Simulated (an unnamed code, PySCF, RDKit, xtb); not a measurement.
# Isomers of CH4BF2In, a sample narrowed down

A sample of isomers of CH4BF2In is drawn. Aim: find which of them has the lowest free energy at 298.15 K, then its properties. The sample is small against all isomers, and the most stable one of this formula need not be in it. One structure proposed beforehand is put among the starts (marked given), to see whether the search confirms or beats it.

Plan: many cheap relaxations first (GFN2-xTB), then density-functional screening, relaxation at r2SCAN-D4/def2-SVP, vibrations and a final energy. The numbers are computed, not measured.

6 further runs of the same task are left out: 1 that didn't finish, 5 set aside as unsound or not needed.

## Step 1: Possible bonding patterns

Isomers were drawn by moving bonds and hydrogen atoms under normal valences; this is a sample, not all of them. O–O, O–halogen and N–halogen bonds and N–N–N chains are not drawn. That gives 1 candidate.

| label | SMILES | spin |
| --- | --- | --- |
| c726 | FB(F)[CH2][InH2] | singlet |

Candidates are built by distance geometry, with a force field where one applies, in up to four conformers (letters a to d). 4 starts with atoms placed at random are added, to find patterns that the rules miss. 12 more come from a given structure, shaken or with two atoms exchanged.

## Step 2: Cheap relaxation of all starts

All 19 starts are relaxed the same way. One of them, c405 (atoms placed at random), in full:

File start.xyz:

```xyz
9
c405
C      0.583390    -0.998920     2.037190
B     -1.749240    -1.016600    -1.152170
F     -0.049260     0.402230    -2.382640
F     -0.691870     2.355810     0.096710
In     0.255340     0.485700    -0.404060
H     -0.121520    -0.745780    -1.927780
H     -1.352130     0.391300     0.661800
H      1.040900    -1.150260    -0.881230
H     -0.790320     0.610820     1.703110
```

The run is started by

```sh
$ xtb start.xyz --gfn 2 --opt
```

Output (excerpt; [...] marks lines left out):

```text
* xtb version 6.7.1
[...]
          :  # basis functions                  30          :
[...]
          :  # electrons                        28          :
[...]
          :  Hamiltonian                  GFN2-xTB          :
[...]
          :  net charge                          0          :
          :  unpaired electrons                  0          :
[...]
   *** convergence criteria satisfied after 58 iterations ***
[...]
   *** GEOMETRY OPTIMIZATION CONVERGED AFTER 164 ITERATIONS ***
[...]
   *** convergence criteria satisfied after 3 iterations ***
[...]
         ::                     SUMMARY                     ::
         :::::::::::::::::::::::::::::::::::::::::::::::::::::
         :: total energy             -16.139820542468 Eh    ::
         :: gradient norm              0.000420676520 Eh/a0 ::
         :: HOMO-LUMO gap              1.377949113629 eV    ::
         ::.................................................::
         :: SCC energy               -16.201356830393 Eh    ::
         :: -> isotropic ES            0.055619470976 Eh    ::
         :: -> anisotropic ES          0.004441590162 Eh    ::
         :: -> anisotropic XC          0.002934684099 Eh    ::
         :: -> dispersion             -0.004194862328 Eh    ::
         :: repulsion energy           0.061536287925 Eh    ::
         :: add. restraining           0.000000000000 Eh    ::
         :: total charge              -0.000000000000 e     ::
         :::::::::::::::::::::::::::::::::::::::::::::::::::::
[...]
        14        2.0000           -0.3940615             -10.7230 (HOMO)
        15                         -0.3434228              -9.3450 (LUMO)
[...]
     #   Z          covCN         q      C6AA      α(0)
     1   6 C        2.690    -0.178    32.632     9.349
     2   5 B        3.392     0.375    15.921     6.651
     3   9 F        1.263    -0.290    12.197     4.127
     4   9 F        1.263    -0.289    12.190     4.126
     5  49 In       2.061     0.427   344.851    40.731
     6   1 H        0.936    -0.099     5.518     3.673
     7   1 H        0.929     0.079     1.991     2.207
     8   1 H        0.935    -0.103     5.670     3.723
     9   1 H        0.929     0.079     1.991     2.206
[...]
     #   Z sym  total        # sym  WBO       # sym  WBO       # sym  WBO
 ---------------------------------------------------------------------------
     1   6 C    2.886 --     9 H    0.950     7 H    0.950     5 In   0.861
     2   5 B    3.257 --     6 H    0.963     8 H    0.961     3 F    0.653
                             4 F    0.651
     3   9 F    1.210 --     2 B    0.653     5 In   0.459
     4   9 F    1.211 --     2 B    0.651     5 In   0.461
     5  49 In   1.906 --     1 C    0.861     4 F    0.461     3 F    0.459
     6   1 H    0.989 --     2 B    0.963
     7   1 H    0.993 --     1 C    0.950
     8   1 H    0.987 --     2 B    0.961
     9   1 H    0.993 --     1 C    0.950
 ---------------------------------------------------------------------------
[...]
molecular dipole:
                 x           y           z       tot (Debye)
 q only:       -0.416       0.636       1.297
   full:       -0.831       0.964       1.354       4.723
molecular quadrupole (traceless):
[...]
          | TOTAL ENERGY              -16.139820542468 Eh   |
          | GRADIENT NORM               0.000420676520 Eh/α |
          | HOMO-LUMO GAP               1.377949113629 eV   |
           -------------------------------------------------
[...]
```

## Step 3: Distinct minima at GFN2-xTB

18 of the 19 relaxations converged; 6 ended on a minimum already found. 12 distinct structures remain:

| label | start | SMILES after | spin | energy (kcal/mol) | note |
| --- | --- | --- | --- | --- | --- |
| c045 | random | [BH2][CH2][F].[F][In] ‡ | singlet | -34.5 | fell apart |
| c726c | drawn | [CH2][B]([F])([F])[In].[H][H] ‡ | singlet | -27.8 | fell apart |
| c106 | altered | [CH2][B]1[F][In][F]1.[H][H] ‡ | singlet | -24.4 | fell apart |
| c653 | altered | [CH2][B]1[F][In][F]1.[H][H] ‡ | singlet | -24.1 | fell apart |
| c508 | altered | [F][B]1([F])[CH2][InH2]1 ‡ | singlet | 0.0 |  |
| c405 | random | [CH2][In]1[F][BH2][F]1 ‡ | singlet | 7.9 |  |
| c120 | random | [BH][CH][F].[F][In].[H][H] ‡ | singlet | 26.9 | fell apart |
| c168 | random | [BH2][In]([F])[CH2][F] ‡ | singlet | 41.9 |  |
| c167 | altered | [CH2][B]([F])[F].[InH2] ‡ | triplet | 46.3 | fell apart |
| c138 | altered | FB(F)[CH][InH].[H][H] | triplet | 68.3 | fell apart |
| c637 | altered | [F][B][InH2][CH2][F] ‡ | singlet | 93.8 |  |
| c228 | altered | [BH][F].[F][CH2][InH] ‡ | triplet | 96.5 | fell apart |

‡ marks the bonded skeleton alone, with all bonds drawn single: no Lewis structure was assigned that passes a check against the bond lengths.

GFN2-xTB has no spin polarisation, so it can't rank spin states and is rough for open shells.

## Step 4: Single points on the low minima

A choice of the minima (the low ones first, few conformers of a pattern, up to a cap) and the lowest that fell apart get a single point at r2SCAN-D4/def2-SVP on the tight-binding geometry, and one at HF/STO-3G for comparison. The lowest singlets are also tried as triplets at the same geometry (label ending in t). The first, c508:

File input.yaml:

```yaml
basis:
  gaussian: {orbitals: def2-SVP}
crystal:
  periodic: [false, false, false]
  atoms:
    - {symbol: C, position_ang: [0.962361, -0.697946, 0.167957]}
    - {symbol: B, position_ang: [0.097903, -0.043412, 1.223416]}
    - {symbol: F, position_ang: [-1.102194, -0.523997, 1.575798]}
    - {symbol: F, position_ang: [0.261610, 1.235850, 1.593842]}
    - {symbol: In, position_ang: [-0.442078, 0.447418, -1.249137]}
    - {symbol: H, position_ang: [1.985544, -0.347744, 0.063999]}
    - {symbol: H, position_ang: [0.873550, -1.772149, 0.031426]}
    - {symbol: H, position_ang: [-1.937405, -0.245173, -1.771240]}
    - {symbol: H, position_ang: [-0.093379, 2.078483, -1.699215]}
hamiltonian: {xc: r2scan, dispersion: d4}
scf: {lower_state_search: "off"}
```

The run is started by

```sh
$ dft run input.yaml --threads 2 --pin off --max-ram 4350MiB --events-out events.jsonl --progress --plain --runs-dir runs
```

Output (excerpt; [...] marks lines left out):

```text
Warning: RAYON_NUM_THREADS=2 ignored (pool sized by the plan → 2); use --threads N
Functional definition: r2SCAN
  name "r2SCAN"
[...]
1156 factors; their error is unknown
[...]
mean field -12381.47969823 eV, -455.0109864417 hartree, gradient 9.1e-6 eV, S^2 0.000000; 0 other end points of the search recorded, 0 dependent functions left out
reference -12381.47971337 eV, -455.0109869978 hartree; 27, 27 occupied and 75, 75 virtual orbitals, 1156 factors
Total energy: -12381.52046418 eV, -455.0124845626 hartree
Checks for a lower state left out: stability, starts, cluster_reference, orbital_swaps, neighbouring_geometries, increment
```

Run time: 2.8 s. Hardware: 2 threads of Intel Xeon at 2.50GHz (Skylake/Cascade Lake), shared host.

Relative energies in kcal/mol, each column from its lowest structure that stays in one piece:

| label | SMILES | spin | GFN2-xTB | HF/STO-3G | r2SCAN-D4/def2-SVP |
| --- | --- | --- | --- | --- | --- |
| c508 | [F][B]1([F])[CH2][InH2]1 ‡ | singlet | 0.0 | 0.0 | 0.0 |
| c045 | [BH2][CH2][F].[F][In] ‡ | singlet | -34.5 | 109.8 | 48.2 |
| c405 | [CH2][In]1[F][BH2][F]1 ‡ | singlet | 7.9 | 90.3 | 68.1 |
| c405t | [CH2][In]1[F][BH2][F]1 ‡ | triplet | – | – | 89.0 |
| c508t | [F][B]1([F])[CH2][InH2]1 ‡ | triplet | – | – | 93.9 |
| c168 | [BH2][In]([F])[CH2][F] ‡ | singlet | 41.9 | 97.3 | 94.7 |
| c637 | [F][B][InH2][CH2][F] ‡ | singlet | 93.8 | 90.9 | 113.7 |
| c168t | [BH2][In]([F])[CH2][F] ‡ | triplet | – | – | 148.0 |

‡ marks the bonded skeleton alone, with all bonds drawn single: no Lewis structure was assigned that passes a check against the bond lengths.

## Step 5: Relaxing the best candidates

3 candidates are relaxed at r2SCAN-D4/def2-SVP (chosen among the lowest in one piece, with other spins of them). The first, c508:

input.yaml, as its differences from that of step 4:

```diff
@@ -14,3 +14,4 @@
     - {symbol: H, position_ang: [-0.093379, 2.078483, -1.699215]}
-hamiltonian: {xc: r2scan, dispersion: d4}
+hamiltonian: {xc: {name: r2SCAN}, dispersion: d4}
 scf: {lower_state_search: "off"}
+relax: {f_tol: 0.003}
```

The run is started by

```sh
$ dft run input.yaml --threads 2 --pin off --max-ram 4350MiB --events-out events.jsonl --progress --plain --runs-dir runs
```

Output (excerpt; [...] marks lines left out):

```text
Warning: RAYON_NUM_THREADS=2 ignored (pool sized by the plan → 2); use --threads N
[...]
Functional definition: r2SCAN
  name "r2SCAN"
[...]
1156 factors; their error is unknown
[...]
mean field -12381.47969810 eV, -455.0109864369 hartree, gradient 1.6e-6 eV, S^2 0.000000; 0 other end points of the search recorded, 0 dependent functions left out
[...]
reference -12381.47971323 eV, -455.0109869930 hartree; 27, 27 occupied and 75, 75 virtual orbitals, 1156 factors
relax step   1: F+E_penalty+E_count = -12381.52044891 eV  Δ(F+E_penalty+E_count) = +0.000e0 eV  max|allowed force component| = 4.840e-1 eV/Å  Δτ_max = 0.0000 Å  (16 SCF iters, accepted)
[...]
relax step   3: F+E_penalty+E_count = -12381.75487652 eV  Δ(F+E_penalty+E_count) = -5.931e-2 eV  max|allowed force component| = 8.128e-1 eV/Å  Δτ_max = 0.1414 Å  (18 SCF iters, accepted)
[...]
Atom 0 at     0.714375    -0.497597     0.120672 Å, force     0.001300    -0.000066     0.001297 eV/Å
Atom 1 at     0.099623    -0.050633     1.451653 Å, force    -0.000188    -0.000060    -0.000698 eV/Å
Atom 2 at    -0.906423    -0.709374     2.030600 Å, force     0.000036    -0.000160    -0.000234 eV/Å
Atom 3 at     0.482663     1.065100     2.075998 Å, force     0.000565    -0.000195     0.000239 eV/Å
Atom 4 at    -0.442908     0.455993    -1.492296 Å, force    -0.000760     0.000442    -0.000824 eV/Å
Atom 5 at     1.747476    -0.145138    -0.014907 Å, force    -0.000720    -0.000475     0.000348 eV/Å
Atom 6 at     0.620744    -1.579623    -0.053596 Å, force    -0.000052     0.000597     0.000261 eV/Å
Atom 7 at    -1.804299    -0.403135    -2.119141 Å, force    -0.000092    -0.000160    -0.000197 eV/Å
Atom 8 at     0.094661     1.995736    -2.062138 Å, force    -0.000090     0.000077    -0.000191 eV/Å
Dipole moment:     0.146159    -0.103443    -0.423527 e Å
Checks for a lower state left out: stability, starts, cluster_reference, orbital_swaps, neighbouring_geometries, increment
```

It took 38 s on 2 threads of Intel Xeon at 2.50GHz (Skylake/Cascade Lake), shared host.

Energy change by step (eV): 0.0000, -0.1751, -0.2344, -0.2942, -0.3110, -0.3141, -0.3154, -0.3160, -0.3160, -0.3160.

After the run. Bond lengths: C1–B2 1.533 Å, B2–F3 1.335 Å, B2–F4 1.335 Å, C1–In5 2.202 Å, C1–H6 1.100 Å, C1–H7 1.100 Å, In5–H8 1.728 Å, In5–H9 1.728 Å. Some angles: C1–B2–F3 122.4°, C1–B2–F4 122.3°, F3–B2–F4 115.2°, B2–C1–In5 107.4°, B2–C1–H6 113.0°, B2–C1–H7 113.0°, In5–C1–H6 105.3°, In5–C1–H7 105.4°, C1–In5–H8 117.7°, C1–In5–H9 117.6°.

## Step 6: Ranking at r2SCAN-D4/def2-SVP

| label | spin | r2SCAN-D4/def2-SVP (kcal/mol) | r2SCAN-D4/def2-SVP, relaxed (kcal/mol) | time | note |
| --- | --- | --- | --- | --- | --- |
| c508 | singlet | 0.0 | 0.0 | 38 s | rearranged to [F][B]([F])[CH2][InH2] ‡ |
| c405t | triplet | 89.0 | 60.8 | 8.2 min |  |
| c405 | singlet | 68.1 | 64.6 | 59 s |  |

‡ marks the bonded skeleton alone, with all bonds drawn single: no Lewis structure was assigned that passes a check against the bond lengths.

c508: Bond lengths: C1–B2 1.533 Å, B2–F3 1.335 Å, B2–F4 1.335 Å, C1–In5 2.202 Å, C1–H6 1.100 Å, C1–H7 1.100 Å, In5–H8 1.728 Å, In5–H9 1.728 Å. Some angles: C1–B2–F3 122.4°, C1–B2–F4 122.3°, F3–B2–F4 115.2°, B2–C1–In5 107.4°, B2–C1–H6 113.0°, B2–C1–H7 113.0°, In5–C1–H6 105.3°, In5–C1–H7 105.4°, C1–In5–H8 117.7°, C1–In5–H9 117.6°.

c405t: Bond lengths: B2–F3 1.506 Å, B2–F4 1.506 Å, C1–In5 2.179 Å, F3–In5 2.231 Å, F4–In5 2.231 Å, B2–H6 1.214 Å, C1–H7 1.097 Å, B2–H8 1.215 Å, C1–H9 1.095 Å. Some angles: B2–F3–In5 99.9°, F3–B2–F4 98.6°, B2–F4–In5 99.9°, C1–In5–F3 102.7°, C1–In5–F4 102.7°, F3–In5–F4 61.5°, F3–B2–H6 109.3°, F3–B2–H8 109.0°, F4–B2–H6 109.3°, F4–B2–H8 109.0°.

c405: Bond lengths: B2–F3 1.517 Å, B2–F4 1.517 Å, C1–In5 2.066 Å, F3–In5 2.184 Å, F4–In5 2.184 Å, B2–H6 1.211 Å, C1–H7 1.109 Å, B2–H8 1.210 Å, C1–H9 1.109 Å. Some angles: B2–F3–In5 100.0°, F3–B2–F4 97.2°, B2–F4–In5 100.0°, C1–In5–F3 132.3°, C1–In5–F4 132.3°, F3–In5–F4 62.8°, F3–B2–H6 109.1°, F3–B2–H8 109.0°, F4–B2–H6 109.1°, F4–B2–H8 109.0°.

## Step 7: Harmonic analysis of the finalists

The lowest few in one piece go on as finalists. Harmonic vibrations at r2SCAN-D4/def2-SVP test each finalist and give the zero-point energy and the thermal terms. The first, c508:

File input.yaml:

```yaml
basis:
  gaussian:
    orbitals: def2-SVP
crystal:
  periodic: [false, false, false]
  atoms:
    - {symbol: C, position_ang: [0.714375, -0.497597, 0.120672]}
    - {symbol: B, position_ang: [0.099623, -0.050633, 1.451653]}
    - {symbol: F, position_ang: [-0.906423, -0.709374, 2.030600]}
    - {symbol: F, position_ang: [0.482663, 1.065100, 2.075998]}
    - {symbol: In, position_ang: [-0.442908, 0.455993, -1.492296]}
    - {symbol: H, position_ang: [1.747476, -0.145138, -0.014907]}
    - {symbol: H, position_ang: [0.620744, -1.579623, -0.053596]}
    - {symbol: H, position_ang: [-1.804299, -0.403135, -2.119141]}
    - {symbol: H, position_ang: [0.094661, 1.995736, -2.062138]}
hamiltonian:
  xc: {name: r2SCAN}
  dispersion: d4
scf:
  lower_state_search: "off"
phonons: {}
```

The run is started by

```sh
$ dft run input.yaml --threads 2 --pin off --max-ram 4350MiB --events-out events.jsonl --progress --plain --runs-dir runs
```

Output (excerpt; [...] marks lines left out):

```text
Warning: RAYON_NUM_THREADS=2 ignored (pool sized by the plan → 2); use --threads N
Functional definition: r2SCAN
  name "r2SCAN"
[...]
1156 factors; their error is unknown
[...]
mean field -12381.79665834 eV, -455.0226345106 hartree, gradient 1.7e-6 eV, S^2 0.000000; 0 other end points of the search recorded, 0 dependent functions left out
[...]
reference -12381.79667370 eV, -455.0226350751 hartree; 27, 27 occupied and 75, 75 virtual orbitals, 1156 factors
[...]
1156 factors; their error is unknown
mean field -12381.79652558 eV, -455.0226296319 hartree, gradient 2.3e-6 eV, S^2 0.000000; 0 other end points of the search recorded, 0 dependent functions left out
[...]
reference -12381.79654094 eV, -455.0226301964 hartree; 27, 27 occupied and 75, 75 virtual orbitals, 1156 factors
[...]
1156 factors; their error is unknown
[...]
Atom 2 at    -0.906423    -0.709374     2.030600 Å, force     0.000165    -0.000065    -0.000241 eV/Å
Atom 3 at     0.482663     1.065100     2.075998 Å, force     0.000524    -0.000273     0.000116 eV/Å
Atom 4 at    -0.442908     0.455993    -1.492296 Å, force    -0.000774     0.000623    -0.000874 eV/Å
Atom 5 at     1.747476    -0.145138    -0.014907 Å, force    -0.000733    -0.000473     0.000344 eV/Å
Atom 6 at     0.620744    -1.579623    -0.053596 Å, force    -0.000084     0.000713     0.000320 eV/Å
Atom 7 at    -1.804299    -0.403135    -2.119141 Å, force    -0.000077    -0.000156    -0.000206 eV/Å
Atom 8 at     0.094661     1.995736    -2.062138 Å, force    -0.000118    -0.000048    -0.000161 eV/Å
Dipole moment:     0.146159    -0.103443    -0.423530 e Å
Vibrations: 37.63 50.89 82.20 327.56 365.94 414.38 492.52 514.23 594.37 680.71 742.66 810.22 927.62 951.01 1309.32 1385.11 1418.58 1788.91 1798.69 3084.77 3176.23 cm⁻¹, zero-point energy 1.298955 eV
Checks for a lower state left out: stability, starts, cluster_reference, orbital_swaps, neighbouring_geometries, increment
```

Wall time 4.6 min (2 threads of Intel Xeon at 2.50GHz (Skylake/Cascade Lake), shared host).

## Step 8: Zero-point energy and free-energy terms

At 298.15 K and 1 atm, ideal gas, rigid rotor and harmonic oscillator:

| label | SMILES | spin | point group | lowest mode (cm⁻¹) | zero-point (kcal/mol) | G − E (kcal/mol) |
| --- | --- | --- | --- | --- | --- | --- |
| c508 | [F][B]([F])[CH2][InH2] ‡ | singlet | Cs | 38 | 30.0 | 8.4 |
| c405t | [CH2][In]1[F][BH2][F]1 ‡ | triplet | Cs | 67 | 30.8 | 9.0 |
| c405 | [CH2][In]1[F][BH2][F]1 ‡ | singlet | Cs | 64 | 31.5 | 10.7 |

‡ marks the bonded skeleton alone, with all bonds drawn single: no Lewis structure was assigned that passes a check against the bond lengths.

## Step 9: The final energy

Each finalist gets a single point at CCSD(T)/def2-SVP + MP2/def2-TZVPP - MP2/def2-SVP.

c508, CCSD(T)/def2-SVP:

input.yaml, as its differences from that of step 7:

```diff
@@ -1,4 +1 @@
-basis:
-  gaussian:
-    orbitals: def2-SVP
 crystal:
@@ -15,7 +12,5 @@
     - {symbol: H, position_ang: [0.094661, 1.995736, -2.062138]}
-hamiltonian:
-  xc: {name: r2SCAN}
-  dispersion: d4
-scf:
-  lower_state_search: "off"
-phonons: {}
+basis:
+  gaussian: {orbitals: def2-SVP}
+magnetization: {spin_polarized: false}
+correlation: {method: ccsd_t, frozen_orbitals: {H: 0, F: 1, In: 4, B: 1, C: 1}}
```

The run is started by

```sh
$ dft run input.yaml --threads 2 --pin off --max-ram 4350MiB --events-out events.jsonl --progress --plain --runs-dir runs
```

Output (excerpt; [...] marks lines left out):

```text
Warning: RAYON_NUM_THREADS=2 ignored (pool sized by the plan → 2); use --threads N
Functional definition: HF
  name "HF"
[...]
1088 factors; integrals over basis functions are off by at most 1.3e-3 eV
[...]
mean field -12323.16421829 eV, -452.8679320815 hartree, gradient 1.6e-6 eV, S^2 0.000000; 0 other end points of the search recorded, 0 dependent functions left out
8 core orbitals not correlated: weight in the atoms' cores, before any rotation towards them, 1.000 or more for the frozen orbitals, at most 0.000 for the correlated occupied ones
reference -12323.16421829 eV, -452.8679320815 hartree; 19, 19 occupied and 75, 75 virtual orbitals, 1088 factors
second order -18.51314694 eV of doubles, -0.00000000 eV of singles
cycle   1  -18.92373571 eV  change   -4.1e-1 eV  update   1.0e-1
[...]
cycle   9  -19.49829164 eV  change   -1.1e-5 eV  update   3.0e-5
perturbative correction -0.45162527 eV, -0.0165969226 hartree
Total energy: -12343.11413520 eV, -453.6010780055 hartree
```

It took 31 s on 2 threads of Intel Xeon at 2.50GHz (Skylake/Cascade Lake), shared host; peak memory 0.52 GiB.

## Step 10: c508 at MP2/def2-TZVPP

input.yaml, as its differences from that of step 9:

```diff
@@ -13,4 +13,6 @@
 basis:
-  gaussian: {orbitals: def2-SVP}
-magnetization: {spin_polarized: false}
-correlation: {method: ccsd_t, frozen_orbitals: {H: 0, F: 1, In: 4, B: 1, C: 1}}
+  gaussian:
+    orbitals: def2-TZVPP
+correlation:
+  method: mp2
+  frozen_orbitals: {H: 0, F: 1, In: 4, B: 1, C: 1}
```

The run is started by

```sh
$ dft run input.yaml --threads 2 --pin off --max-ram 4350MiB --events-out events.jsonl --progress --plain --runs-dir runs
```

Output:

```text
Warning: RAYON_NUM_THREADS=2 ignored (pool sized by the plan → 2); use --threads N
Functional definition: HF
  name "HF"
  exchange = exact_x
  correlation = 0
1591 factors; integrals over basis functions are off by at most 1.2e-3 eV
mean field evaluation 1: about -12328.5957 eV, gradient 4.0e1 eV
mean field evaluation 2: about -12328.6910 eV, gradient 4.0e1 eV
mean field evaluation 4: about -12332.1079 eV, gradient 3.1e0 eV
mean field evaluation 8: about -12332.1549 eV, gradient 2.6e-1 eV
mean field -12332.15525529 eV, -453.1983465969 hartree, gradient 1.6e-6 eV, S^2 0.000000; 0 other end points of the search recorded, 0 dependent functions left out
8 core orbitals not correlated: weight in the atoms' cores, before any rotation towards them, 1.000 or more for the frozen orbitals, at most 0.000 for the correlated occupied ones
reference -12332.15525529 eV, -453.1983465969 hartree; 19, 19 occupied and 203, 203 virtual orbitals, 1591 factors
second order -28.75769148 eV of doubles, -0.00000000 eV of singles
Total energy: -12360.91294677 eV, -454.2551722661 hartree
```

Wall time 18 s (2 threads of Intel Xeon at 2.50GHz (Skylake/Cascade Lake), shared host); peak memory 0.58 GiB.

(Continued in part 2 of 2.)
